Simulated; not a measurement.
# LiMo3: which structure is lowest, part 4 of 4

Which of 2 starting structures gives the lowest energy for LiMo3? Each is relaxed alike.

DFT PBE, scalar-relativistic, plane waves, PAW. Earlier steps stand in the parts before.

## Step 8: Full relaxation (candidate B)

The input, input.yaml:

```yaml
crystal:
  lattice:
    - [3.9053811951, 0.0, 0.0]
    - [0.0, 3.9053811951, 0.0]
    - [0.0, 0.0, 3.9053811951]
  atoms:
    - { symbol: Li, position: [0.0, 0.0, 0.0] }
    - { symbol: Mo, position: [0.0, 0.5, 0.5] }
    - { symbol: Mo, position: [0.5, 0.0, 0.5] }
    - { symbol: Mo, position: [0.5, 0.5, 0.0] }
basis:
  ecutwfc: 420
kpoints:
  mp_grid: { grid: [12, 12, 12] }
hamiltonian:
  xc: pbe
scf:
  occupations: { method: gaussian, width: 0.1 }
output:
  forces: true
  stress: true
  eigenvalues: true
relax:
  adjacent_minimum: "off"
  f_tol: 0.01
  max_steps: 80
  cell: { stress_tol: 0.05 }
```

On the command line:

```
$ dft run input.yaml --threads 1 --pin off --max-ram 2560MiB --backend cpu --events-out ev --progress --plain --runs-dir out
```

Log:

```text
Warning: RAYON_NUM_THREADS=1 ignored (pool sized by the plan → 1); use --threads N
Engine: dft, aarch64-unknown-linux-gnu
Pseudopotentials: kind: paw
Pseudopotential: Li, paw, valence charge 3, recommended cutoff 420 eV (normal), Li.paw
Pseudopotential: Mo, paw, valence charge 14, recommended cutoff 420 eV (normal), Mo.paw
Functional definition: PBE
  parameter kappa = 0.804
  parameter beta = 0.06672455060314922
  exchange = pbe_x(kappa = kappa, mu = beta*pi^2/3)
  correlation = pbe_c(beta = beta)
Crystal: 4 atoms, lattice volume = 59.565 Å³
Basis set: ecut = 420 eV, 1189 PW (Γ), exchange–correlation on 54×54×54 points (8 copies of the dense FFT grid, shifted against one another)
Bands: 27, of which v1, the nominal top of the filled ones, is band 23 counted from 1 (22 counted from 0)
Symmetry: 48 space group operations
Space group: Pm-3m (ITA 221), of the structure as read, at distance tolerance 3.9e-5 Å
k-points: 84 of 1728
Non-local potential: Li, projectors of the file, l = 0: 3, l = 1: 2, l = 2: 1
Non-local potential: Mo, projectors of the file, l = 0: 3, l = 1: 2, l = 2: 2, l = 3: 1
PAW form: soft (Blöchl's): semilocal exchange-correlation on the pseudo side does not see the compensation charge
PAW one-centre angular grid: Li, 110 points (default); XC on 64 Gauss nodes
PAW one-centre angular grid: Mo, 590 points (default); XC on 64 Gauss nodes
Initial density: superposition of atomic densities (neutral atoms: chi_scale 0, normalization atom), corrected by the library's trained network
Initial wavefunctions: pseudopotential atomic-orbital guess
Functional: x = pbe(κ = 0.804, μ = 0.2195149727645171), c = pbe(β = 0.06672455060314922)
SCF iter   1: F=—  HF=-15071.093096 eV  |F-HF|=—  |Δ(HF+E_count)|=         —  Δρ=5.16e-3  dr2=1.42e-2  ethr=1.77e-3  ⟨swp⟩=4.9  Hψ=8292  notcnv=0
preconditioner: auto → Kerker (q_TF=auto, 2.604 Å⁻¹)  [metal: Δε(μ)=0.024 eV  Ē_g=3.641 eV  σ=0.100 eV  W_gap=0.14  n_scr=18 (ndim 8)  ℏωp=21.0 eV  f_vac=0.000  D(μ)=2.16/eV (n_scr^D=18)]
SCF iter   2: F=—  HF=-15071.091798 eV  |F-HF|=—  |Δ(HF+E_count)|=   1.30e-3  Δρ=2.88e-3  dr2=4.78e-3  ethr=3.16e-5  ⟨swp⟩=1.8  Hψ=3297  notcnv=0
SCF iter   3: F=—  HF=-15071.090406 eV  |F-HF|=—  |Δ(HF+E_count)|=   1.39e-3  Δρ=5.01e-4  dr2=2.22e-4  ethr=1.06e-5  ⟨swp⟩=2.0  Hψ=2966  notcnv=0
SCF iter   4: F=—  HF=-15071.090341 eV  |F-HF|=—  |Δ(HF+E_count)|=   6.56e-5  Δρ=1.41e-4  dr2=1.57e-5  ethr=4.94e-7  ⟨swp⟩=2.0  Hψ=3637  notcnv=0
SCF iter   5: F=—  HF=-15071.090320 eV  |F-HF|=—  |Δ(HF+E_count)|=   2.02e-5  Δρ=2.76e-5  dr2=3.53e-7  ethr=3.49e-8  ⟨swp⟩=2.0  Hψ=3727  notcnv=0
SCF iter   6: F=-15071.090320 eV  HF=-15071.090320 eV  |F-HF|=1.45e-9  |Δ(HF+E_count)|=   2.75e-8  Δρ=5.34e-6  dr2=1.42e-8  ethr=2.22e-10  ⟨swp⟩=5.0  Hψ=7897  notcnv=0
SCF 1 converged in 6 iterations: F = -15071.090320 eV  dr2 = 1.42e-8
relax step   1: F+E_penalty+E_count = -15071.09032031 eV  Δ(F+E_penalty+E_count) = +0.000e0 eV  max|allowed force component| = 1.686e-28 eV/Å  Δτ_max = 0.0000 Å  P = -0.737 GPa  Ω = 59.565 Å³  (6 SCF iters, dr2 threshold 1.00e-7 eV, accepted)
Crystal: 4 atoms, lattice volume = 58.951 Å³
Initial density: handed on by an earlier stage of this run
Initial wavefunctions: those handed on with the density
iter 1 solved again at ethr=4.96e-7 eV; its pass at ethr=3.10e-3 eV (dr2=2.23e-4 eV) is discarded
SCF iter   1: F=—  HF=-15071.089717 eV  |F-HF|=—  |Δ(HF+E_count)|=         —  Δρ=5.72e-4  dr2=1.94e-4  ethr=4.96e-7  ⟨swp⟩=3.0  Hψ=13146  notcnv=0
preconditioner: auto → Kerker (q_TF=auto, 2.608 Å⁻¹)  [metal: Δε(μ)=0.021 eV  Ē_g=3.670 eV  σ=0.100 eV  W_gap=0.12  n_scr=18 (ndim 8)  ℏωp=21.1 eV  f_vac=0.000  D(μ)=2.14/eV (n_scr^D=18)]
SCF iter   2: F=—  HF=-15071.089692 eV  |F-HF|=—  |Δ(HF+E_count)|=   2.50e-5  Δρ=3.56e-4  dr2=7.72e-5  ethr=4.32e-7  ⟨swp⟩=1.2  Hψ=2294  notcnv=0
SCF iter   3: F=—  HF=-15071.089682 eV  |F-HF|=—  |Δ(HF+E_count)|=   9.68e-6  Δρ=4.41e-5  dr2=2.51e-6  ethr=1.72e-7  ⟨swp⟩=2.0  Hψ=2973  notcnv=0
iter 4 did not close the SCF: its close was put off for the readings that it lacked (scf_convergence_deferred on its scf_iter line)
SCF iter   4: F=-15071.089681 eV  HF=-15071.089681 eV  |F-HF|=9.56e-8  |Δ(HF+E_count)|=   7.22e-7  Δρ=1.96e-5  dr2=2.66e-7  ethr=5.57e-9  ⟨swp⟩=2.0  Hψ=2924  notcnv=0
iter 5 did not close the SCF: its close was put off for the readings that it lacked (scf_convergence_deferred on its scf_iter line)
SCF iter   5: F=-15071.089681 eV  HF=-15071.089681 eV  |F-HF|=2.22e-9  |Δ(HF+E_count)|=   4.33e-8  Δρ=4.12e-6  dr2=9.26e-9  ethr=5.90e-10  ⟨swp⟩=2.0  Hψ=3818  notcnv=0
SCF iter   6: F=-15071.089681 eV  HF=-15071.089681 eV  |F-HF|=2.91e-11  |Δ(HF+E_count)|=  8.37e-10  Δρ=5.69e-7  dr2=1.88e-10  ethr=2.06e-11  ⟨swp⟩=1.0  Hψ=6497  notcnv=0
SCF 2 converged in 6 iterations: F = -15071.089681 eV  dr2 = 1.88e-10
relax step   2: F+E_penalty+E_count = -15071.08968109 eV  Δ(F+E_penalty+E_count) = +6.392e-4 eV  max|allowed force component| = 6.081e-29 eV/Å  Δτ_max = 0.0000 Å  P = +1.156 GPa  Ω = 58.951 Å³  energy of the carried Pulay correction = +1.311e-4 eV  (6 SCF iters, dr2 threshold 4.00e-7 eV, rejected (line search))
Crystal: 4 atoms, lattice volume = 59.324 Å³
iter 1 solved again at ethr=1.76e-7 eV; its pass at ethr=3.10e-3 eV (dr2=7.94e-5 eV) is discarded
SCF iter   1: F=—  HF=-15071.090951 eV  |F-HF|=—  |Δ(HF+E_count)|=         —  Δρ=3.48e-4  dr2=7.12e-5  ethr=1.76e-7  ⟨swp⟩=3.0  Hψ=13136  notcnv=0
preconditioner: auto → Kerker (q_TF=auto, 2.605 Å⁻¹)  [metal: Δε(μ)=0.017 eV  Ē_g=3.643 eV  σ=0.100 eV  W_gap=0.09  n_scr=18 (ndim 8)  ℏωp=21.0 eV  f_vac=0.000  D(μ)=2.17/eV (n_scr^D=18)]
SCF iter   2: F=—  HF=-15071.090935 eV  |F-HF|=—  |Δ(HF+E_count)|=   1.62e-5  Δρ=2.18e-4  dr2=2.92e-5  ethr=1.58e-7  ⟨swp⟩=1.2  Hψ=2281  notcnv=0
SCF iter   3: F=—  HF=-15071.090930 eV  |F-HF|=—  |Δ(HF+E_count)|=   4.81e-6  Δρ=2.54e-5  dr2=7.77e-7  ethr=6.48e-8  ⟨swp⟩=2.0  Hψ=2975  notcnv=0
SCF iter   4: F=—  HF=-15071.090932 eV  |F-HF|=—  |Δ(HF+E_count)|=   1.61e-6  Δρ=1.05e-5  dr2=7.94e-8  ethr=1.73e-9  ⟨swp⟩=2.1  Hψ=3132  notcnv=0
SCF iter   5: F=—  HF=-15071.090932 eV  |F-HF|=—  |Δ(HF+E_count)|=   1.38e-8  Δρ=2.30e-6  dr2=2.85e-9  ethr=1.76e-10  ⟨swp⟩=2.0  Hψ=3808  notcnv=0
SCF iter   6: F=—  HF=-15071.090932 eV  |F-HF|=—  |Δ(HF+E_count)|=  2.13e-10  Δρ=3.46e-7  dr2=6.55e-11  ethr=6.33e-12  ⟨swp⟩=2.3  Hψ=3692  notcnv=0
SCF iter   7: F=-15071.090932 eV  HF=-15071.090932 eV  |F-HF|=3.64e-12  |Δ(HF+E_count)|=    0.00e0  Δρ=9.39e-8  dr2=5.37e-12  ethr=1.00e-12  ⟨swp⟩=4.0  Hψ=6869  notcnv=0
SCF 3 converged in 7 iterations: F = -15071.090932 eV  dr2 = 5.37e-12
relax step   3: F+E_penalty+E_count = -15071.09093196 eV  Δ(F+E_penalty+E_count) = -6.117e-4 eV  max|allowed force component| = 4.727e-29 eV/Å  Δτ_max = 0.0000 Å  P = -0.007 GPa  Ω = 59.324 Å³  energy of the carried Pulay correction = +5.121e-5 eV  (7 SCF iters, accepted)
Initial wavefunctions: pseudopotential atomic-orbital guess (no wavefunctions were taken with the density)
iter 1 solved again at ethr=3.27e-8 eV; its pass at ethr=3.10e-3 eV (dr2=1.47e-5 eV) is discarded
SCF iter   1: F=—  HF=-15071.090897 eV  |F-HF|=—  |Δ(HF+E_count)|=         —  Δρ=7.16e-6  dr2=6.52e-9  ethr=3.27e-8  ⟨swp⟩=3.0  Hψ=14583  notcnv=0
preconditioner: auto → Kerker (q_TF=auto, 2.605 Å⁻¹)  [metal: Δε(μ)=0.017 eV  Ē_g=3.643 eV  σ=0.100 eV  W_gap=0.10  n_scr=18 (ndim 8)  ℏωp=21.0 eV  f_vac=0.000  D(μ)=2.17/eV (n_scr^D=18)]
SCF iter   2: F=—  HF=-15071.090886 eV  |F-HF|=—  |Δ(HF+E_count)|=   1.06e-5  Δρ=3.88e-6  dr2=1.72e-9  ethr=1.45e-11  ⟨swp⟩=2.7  Hψ=4354  notcnv=0
SCF iter   3: F=—  HF=-15071.090886 eV  |F-HF|=—  |Δ(HF+E_count)|=  4.24e-10  Δρ=1.69e-6  dr2=3.14e-10  ethr=3.83e-12  ⟨swp⟩=2.0  Hψ=4149  notcnv=0
iter 4 did not close the SCF: its close was put off for the readings that it lacked (scf_convergence_deferred on its scf_iter line)
SCF iter   4: F=-15071.090886 eV  HF=-15071.090886 eV  |F-HF|=1.09e-11  |Δ(HF+E_count)|=  1.58e-10  Δρ=1.37e-7  dr2=1.25e-11  ethr=1.00e-12  ⟨swp⟩=2.7  Hψ=4025  notcnv=0
iter 5 did not close the SCF: its close was put off for the readings that it lacked (scf_convergence_deferred on its scf_iter line)
SCF iter   5: F=-15071.090886 eV  HF=-15071.090886 eV  |F-HF|=1.82e-12  |Δ(HF+E_count)|=  1.82e-12  Δρ=5.67e-8  dr2=4.15e-12  ethr=1.00e-12  ⟨swp⟩=1.0  Hψ=2268  notcnv=0
iter 6 did not close the SCF: its close was put off for the readings that it lacked (scf_convergence_deferred on its scf_iter line)
SCF iter   6: F=-15071.090886 eV  HF=-15071.090886 eV  |F-HF|=5.46e-12  |Δ(HF+E_count)|=  1.82e-12  Δρ=2.89e-8  dr2=8.67e-13  ethr=1.00e-12  ⟨swp⟩=1.0  Hψ=2268  notcnv=0
iter 7 did not close the SCF: its close was put off for the readings that it lacked (scf_convergence_deferred on its scf_iter line)
SCF iter   7: F=-15071.090886 eV  HF=-15071.090886 eV  |F-HF|=0.00e0  |Δ(HF+E_count)|=  3.64e-12  Δρ=5.57e-9  dr2=2.96e-14  ethr=1.00e-12  ⟨swp⟩=1.0  Hψ=2268  notcnv=0
SCF iter   8: F=-15071.090886 eV  HF=-15071.090886 eV  |F-HF|=7.28e-12  |Δ(HF+E_count)|=  3.64e-12  Δρ=9.49e-10  dr2=9.39e-16  ethr=1.00e-12  ⟨swp⟩=1.0  Hψ=4873  notcnv=0
SCF 4 converged in 8 iterations: F = -15071.090886 eV  dr2 = 9.39e-16
relax step   4: F+E_penalty+E_count = -15071.09088622 eV  Δ(F+E_penalty+E_count) = +4.574e-5 eV  max|allowed force component| = 5.354e-29 eV/Å  Δτ_max = 0.0000 Å  P = -0.007 GPa  Ω = 59.324 Å³  stress off target by 6.99e-3 GPa  SCF on the basis re-selected at this cell (its energy is not comparable with the rows above)  (8 SCF iters)
basis re-selected at this cell: Δ(F+E_penalty+E_count) = +4.574e-5 eV, ΔP = +0.000 GPa vs the last step (what re-selecting the basis moved, of the pressure what is left beyond the Pulay correction that the steps carried, after the strain that the cell walked since its last selection, with what the two solves' SCF thresholds leave and, on support functions, any second-order correction that the steps lacked; it is no measure of the basis error at this ecutwfc). This SCF's stress stands 6.99e-3 GPa from its target on what of the cell is left free (relax.cell.stress_tol is 5.00e-2 GPa) and its largest allowed force component is 5.35e-29 eV/Å (relax.f_tol is 1.00e-2 eV/Å): within both
SCF converged after 8 iterations
Free energy (F): -15071.090886 eV
Harris-Foulkes:  -15071.090886 eV  (|F-HF|=7.28e-12)
Internal energy: -15071.080054 eV  (E = F + TS)
E sigma→0 (E₀):  -15071.085470 eV
Entropy (-TS):   -0.010833 eV (-2.708 meV/atom)
Fermi energy:    16.874196 eV
--- Per-component energies (eV) ---
  E_band       = -364.955690
  E_kinetic    = 1345.194610
  E_local      = -2968.893246  (includes V_loc(G=0)·N_el)
  E_nonlocal   = 398.169817
  E_hartree    = 1002.766426
  E_xc         = -560.159903
  E_vxc        = -699.460757  (∫ρ·V_xc dr)
  E_paw        = -9625.567917  (= ΣΔE_a)
  E_vpaw       = -445.499096  (= ΣTr[D̂ρ^β])
  E_aug_tail   = 0.000131  (compensation charges beyond the density's cutoff)
  E_ewald      = -4662.589972
  E_smearing   = -0.010833  (= −TS)
  E_closure    = 0.000000  (closes the sum)
  Σ components = -15071.090886   (vs F -15071.090886, Δ=0.00e0)
--- Forces (eV/Å), atoms counted from 1 ---
  atom   1  Li    -0.00000000     0.00000000    -0.00000000
  atom   2  Mo     0.00000000     0.00000000     0.00000000
  atom   3  Mo    -0.00000000    -0.00000000    -0.00000000
  atom   4  Mo    -0.00000000     0.00000000     0.00000000
  max |Σ_I F_I| component: 1.09e-28 eV/Å
--- Stress (GPa, compression-positive) ---
       -0.006992       0.000000       0.000000
        0.000000      -0.006992      -0.000000
        0.000000      -0.000000      -0.006992
  P = ⅓ Tr σ = -0.0070 GPa (-0.070 kbar)
--- Band table (eV; the first three rows and the last of 84) ---
  k-point 0: bands = ["-44.0253", "-43.7252", "-43.7252", "-27.3508", "-18.5072", "-18.5072", "-18.5072", "-17.8135", "-17.8135", "-17.8135", "-17.4323", "-17.4323", "-17.4323", "10.4676", "11.6719", "13.2498", "13.2498", "13.2498", "13.4975", "13.4975", "17.9484", "17.9484", "17.9484", "19.7774", "19.7774", "20.2388", "20.2388"]
  k-point 1: bands = ["-44.0208", "-43.7298", "-43.7251", "-27.3509", "-18.4969", "-18.4969", "-18.4911", "-17.8171", "-17.8171", "-17.8152", "-17.4531", "-17.4402", "-17.4402", "10.5584", "11.7404", "13.2775", "13.3113", "13.3113", "13.4970", "13.5862", "17.8102", "17.8102", "17.8826", "19.5849", "19.7811", "20.1183", "20.1228"]
  k-point 2: bands = ["-44.0077", "-43.7430", "-43.7249", "-27.3511", "-18.4676", "-18.4676", "-18.4436", "-17.8285", "-17.8285", "-17.8199", "-17.5135", "-17.4618", "-17.4618", "10.8202", "11.9363", "13.3564", "13.4914", "13.4914", "13.5014", "13.8452", "17.4811", "17.4811", "17.7020", "19.1025", "19.7096", "19.7396", "19.7396"]
  k-point 83: bands = ["-43.8231", "-43.8231", "-43.8231", "-27.3503", "-18.9034", "-18.3993", "-18.3993", "-18.3993", "-17.4770", "-17.4770", "-17.4509", "-17.4509", "-17.4509", "12.5882", "12.9835", "12.9835", "12.9835", "15.8372", "15.8372", "15.8372", "17.7048", "17.7048", "17.7048", "17.8242", "17.8242", "17.8242", "18.7047"]
--- Relaxed structure (3 steps of the walk, 2 accepted, 1 SCFs on fresh bases) ---
  F+E_penalty+E_count = -15071.09088622 eV   max|allowed force component| = 5.354e-29 eV/Å   (the final SCF, on the basis selected at the relaxed cell)
  cell:  # Å, volume = 59.3243 Å³
    - [3.9001167304465922, -4.814824860968089e-35, 6.419766481290786e-35]
    - [-9.629649721936178e-35, 3.9001167304465922, 0.0]
    - [3.209883240645393e-35, 0.0, 3.9001167304465922]
  atoms:
    - { symbol: Li, position: [-7.624759499601138e-46, 4.672034007108539e-47, -7.101491690804981e-47] }
    - { symbol: Mo, position: [8.970266100893675e-47, 0.5000000000000001, 0.5000000000000001] }
    - { symbol: Mo, position: [0.5000000000000001, 4.671992713241158e-47, 0.5000000000000001] }
    - { symbol: Mo, position: [0.5000000000000001, 0.5000000000000001, 1.8687970852964632e-47] }
```

Run time: 26 s. Hardware: 1 thread of Arm Neoverse V2, shared host; peak memory 0.39 GiB.

Relaxation path:

| step | energy from step 1 (eV/cell) | largest force component (eV/Å) | pressure (GPa) | volume (Å³) |
| --- | --- | --- | --- | --- |
| 1 | 0.0000 | 0.0000 | -0.74 | 59.56 |
| 2 | 0.0006 | 0.0000 | 1.16 | 58.95 |
| 3 | -0.0006 | 0.0000 | -0.01 | 59.32 |
| 4 | -0.0006 | 0.0000 | -0.01 | 59.32 |

Step 1 is the start. Step 4 repeats the geometry before it on a plane-wave basis chosen anew for that cell, so its energy need not be comparable with the rows above. Step 2 was tried and not accepted.

|  | before | after | change |
| --- | --- | --- | --- |
| a (Å) | 3.905 | 3.900 | -0.1 % |
| b (Å) | 3.905 | 3.900 | -0.1 % |
| c (Å) | 3.905 | 3.900 | -0.1 % |
| volume (Å³/atom) | 14.89 | 14.83 | -0.4 % |
| shortest distance (Å) | 2.762 | 2.758 | -0.1 % |
| space group (0.01 Å) | Pm-3m | Pm-3m | same |

Forces and stress were held to the start's 48 operations: a distortion of lower symmetry was not tested.

## Step 9: A run with other settings

The input, input.yaml:

```yaml
crystal:
  lattice:
    - [3.9001167304, 0.0, 0.0]
    - [0.0, 3.9001167304, 0.0]
    - [0.0, 0.0, 3.9001167304]
  atoms:
    - { symbol: Li, position: [0.0, 0.0, 0.0] }
    - { symbol: Mo, position: [0.0, 0.5, 0.5] }
    - { symbol: Mo, position: [0.5, 0.0, 0.5] }
    - { symbol: Mo, position: [0.5, 0.5, 0.0] }
basis:
  ecutwfc: 420
kpoints:
  mp_grid: { grid: [12, 12, 12] }
hamiltonian:
  xc: pbe
scf:
  occupations: { method: gaussian, width: 0.1 }
  max_iter: many
output:
  forces: true
  eigenvalues: true
  stress: true
```

On the command line:

```
$ dft run input.yaml --threads 1 --pin off --max-ram 2560MiB --backend cpu --events-out ev --progress --plain --runs-dir out
```

Log:

```text
Error: YAML parse error: error: line 19 column 13: invalid u64
  --> <input>:19:13
   |
17 | scf:
18 |   occupations: { method: gaussian, width: 0.1 }
19 |   max_iter: many
   |             ^ invalid u64
20 | output:
21 |   forces: true
   |
```

Wall time 0.02 s (1 thread of Arm Neoverse V2, shared host); peak memory 0.022 GiB.

## Step 10: What went wrong

Nothing was computed: the input was turned down at the start. It says: «line 19 column 13: invalid u64»

In the input, scf.max_iter is many. The parser can't turn the typed value into what the key holds.

The cure: delete scf.max_iter (the default then holds).

## Step 11: Results

This closing draws on all 4 parts.

Formation energies count from the elements, computed with the same settings in runs not shown here.

| candidate | start | space group at the end | atoms | volume (Å³/atom) | energy above the lowest (meV/atom) | gap on the mesh (eV) | formation energy (eV/atom) |
| --- | --- | --- | --- | --- | --- | --- | --- |
| B | Cu3Au (L1_2) type (Pm-3m, No. 221) | Pm-3m | 4 | 14.83 | 0.0 | 0.00 | +0.418 |
| A | TiAl3 (D0_22) type (I4/mmm, No. 139) | I4/mmm | 4 | 14.97 | 67.5 | 0.00 | +0.485 |

**Reading.** B (Pm-3m) is lowest, 67 meV/atom under A. Other structures, not tried here, may lie lower. The lowest formation energy here, +0.42 eV/atom, is positive, so the elements lie lower than the structures tried; another structure of the compound can lie lower.
